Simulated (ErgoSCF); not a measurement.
# Be2H4 ((HBe-mu-H)2) at 6 levels

Aim: a comparison of 6 runs (HF/3-21G, HF/def2-SVP, PBE/STO-3G, B3LYP/6-31G*, PBE0/def2-SVP, PBE/def2-SVPD) of Be2H4 ((HBe-mu-H)2). 

The results are computed with ErgoSCF 3.8.

3 further runs of the same task are left out: 3 set aside as unsound or not needed.

### Step 1. Starting point

The species is Be2H4 (6 atoms), meant as a singlet with charge 0. Geometry: a GFN2-xTB relaxation, a rough one for these elements and not checked as a minimum.

Bond lengths: Be1–H2 1.292 Å, Be1–H3 1.475 Å, H3–Be4 1.481 Å, Be4–H5 1.293 Å, Be1–H6 1.483 Å, Be4–H6 1.475 Å. Angles: Be1–H3–Be4 87.5°, Be1–H6–Be4 87.4°, H2–Be1–H3 134.0°, H2–Be1–H6 133.5°, H3–Be1–H6 92.5°, H3–Be4–H5 133.5°, H3–Be4–H6 92.6°, H5–Be4–H6 133.9°.

### Step 2. The energy at HF/3-21G (run 1)

Input file input.ego:

```
set_nthreads(1)
molecule_inline
Be    -0.88301233     1.71080686     0.15892597
H     -1.98120777     3.88021245     0.37953259
H     -1.78822893    -0.92488866     0.14724746
Be     0.88072576    -1.71001317    -0.16406602
H      1.98423133    -3.88083606    -0.35740390
H      1.78749194     0.92471858    -0.16423610
EOF
scf.max_number_of_iterations = 120
basis = "3-21G"
scf.output_mulliken_pop = 1
scf.use_diagonalization = 1
tmpdir = "."
run "HF"
```

The basis set 3-21G is read from a file made from the Basis Set Exchange's data (not shown).

Command:

```bash
ergo < input.ego
```

What it wrote:

```text
[...]
INSC SCF_general constructor, number of basis functions: 26
[...]
INSC Energy   1 =        -13.86206656307
[...]
INDE E_LUMO =          0.02545733053
[...]
INSC Energy   9 =        -31.37679943591  ( diff     -0.000000000001556 )
[...]
RESC CONVERGED after   9 iterations.
RESC FINAL ENERGY:        -31.37679943591
[...]
INSC SCF: dipole_moment_x [atomic units] =      -0.00327555
INSC SCF: dipole_moment_y [atomic units] =       0.00168056
INSC SCF: dipole_moment_z [atomic units] =      -0.00878690
[...]
```

Run time: 1.1 s. Hardware: 1 thread of AMD EPYC 7R43 (Zen 3), shared host; peak memory 0.26 GiB.

### Step 3. The energy at HF/def2-SVP (run 2)

Input file ergo.in:

```
# Be2H4, HF
set_nthreads(1)
molecule_inline Angstrom
Be    -0.467270     0.905320     0.084100
H     -1.048410     2.053320     0.200840
H     -0.946290    -0.489430     0.077920
Be     0.466060    -0.904900    -0.086820
H      1.050010    -2.053650    -0.189130
H      0.945900     0.489340    -0.086910
EOF
scf.output_mulliken_pop = 1
basis = "def2-SVP"
charge = 0
scf.use_diagonalization = 1
scf.max_number_of_iterations = 120
tmpdir = "."
run "HF"
```

The basis set def2-SVP is read from a file made from the Basis Set Exchange's data (not shown).

Command:

```bash
ergo ergo.in
```

What it wrote:

```text
[...]
INSC SCF_general constructor, number of basis functions: 38
[...]
INSC Energy   1 =         -6.17368212656
[...]
INDE E_LUMO =          0.01993831427
[...]
INSC Energy  10 =        -31.53867205131  ( diff     -0.000000000000533 )
[...]
RESC CONVERGED after  10 iterations.
RESC FINAL ENERGY:        -31.53867205131
[...]
INSC SCF: dipole_moment_x [atomic units] =      -0.00322500
INSC SCF: dipole_moment_y [atomic units] =       0.00167954
INSC SCF: dipole_moment_z [atomic units] =      -0.00885346
[...]
```

Wall time 2.5 s (1 thread of AMD EPYC 7R43 (Zen 3), shared host); peak memory 0.26 GiB.

Runs 3 to 5 aren't shown in full; the table further down has their settings and results.

### Step 4. The energy at PBE/def2-SVPD (run 6)

Input file input.xyz:

```xyz
6
Be2H4
Be    -0.467270     0.905320     0.084100
H     -1.048410     2.053320     0.200840
H     -0.946290    -0.489430     0.077920
Be     0.466060    -0.904900    -0.086820
H      1.050010    -2.053650    -0.189130
H      0.945900     0.489340    -0.086910
```

Input file ergo.in:

```
set_nthreads(1)
molecule "input.xyz"
scf.use_diagonalization = 1
XC.sparse_mode = 0
XC.radint = 1e-11
scf.max_number_of_iterations = 120
scf.output_mulliken_pop = 1
XC.angint = 41
tmpdir = "."
basis = "def2-SVPD"
run "PBE"
```

The basis set def2-SVPD is read from a file made from the Basis Set Exchange's data (not shown).

Command:

```bash
ergo < ergo.in
```

What it wrote:

```text
[...]
INDF Weighted mixed functional:
[...]
INSC Energy   1 =         -7.69163455727
[...]
INDE E_LUMO =         -0.11970832253
[...]
INSC Energy  11 =        -31.74780830826  ( diff     -0.000000000000561 )
[...]
RESC CONVERGED after  11 iterations.
RESC FINAL ENERGY:        -31.74780830826
[...]
INSC SCF: dipole_moment_x [atomic units] =      -0.00274037
INSC SCF: dipole_moment_y [atomic units] =       0.00144986
INSC SCF: dipole_moment_z [atomic units] =      -0.00894866
[...]
```

Run time: 6.3 s. Hardware: 1 thread of AMD EPYC 7R43 (Zen 3), shared host; peak memory 0.26 GiB.

### Step 5. Overview of the runs

| run | level | integration grid | radint | energy (Eh) | dipole moment (D) | wall time |
| --- | --- | --- | --- | --- | --- | --- |
| 1 | HF/3-21G | – | – | -31.376799 | 0.02 | 1.1 s |
| 2 | HF/def2-SVP | – | – | -31.538672 | 0.02 | 2.5 s |
| 3 | PBE/STO-3G | Turbo | 1e-11 | -31.362278 | 0.02 | 2 s |
| 4 | B3LYP/6-31G* (spherical functions) | Turbo | 1e-11 | -31.883479 | 0.02 | 4.2 s |
| 5 | PBE0/def2-SVP | Turbo | 1e-11 | -31.763091 | 0.02 | 4.2 s |
| 6 | PBE/def2-SVPD | Turbo | 1e-11 | -31.747808 | 0.02 | 6.3 s |

### Step 6. Summary of results

| quantity | value |
| --- | --- |
| run 6: total energy | -31.74781 Eh |
| run 6: dipole moment | 0.02 D |

**Reading.** Totals of different functionals can't be ranked against each other. In run 3 the basis is minimal, so the values are rough. All runs together took 20 s, the longest 6.3 s.
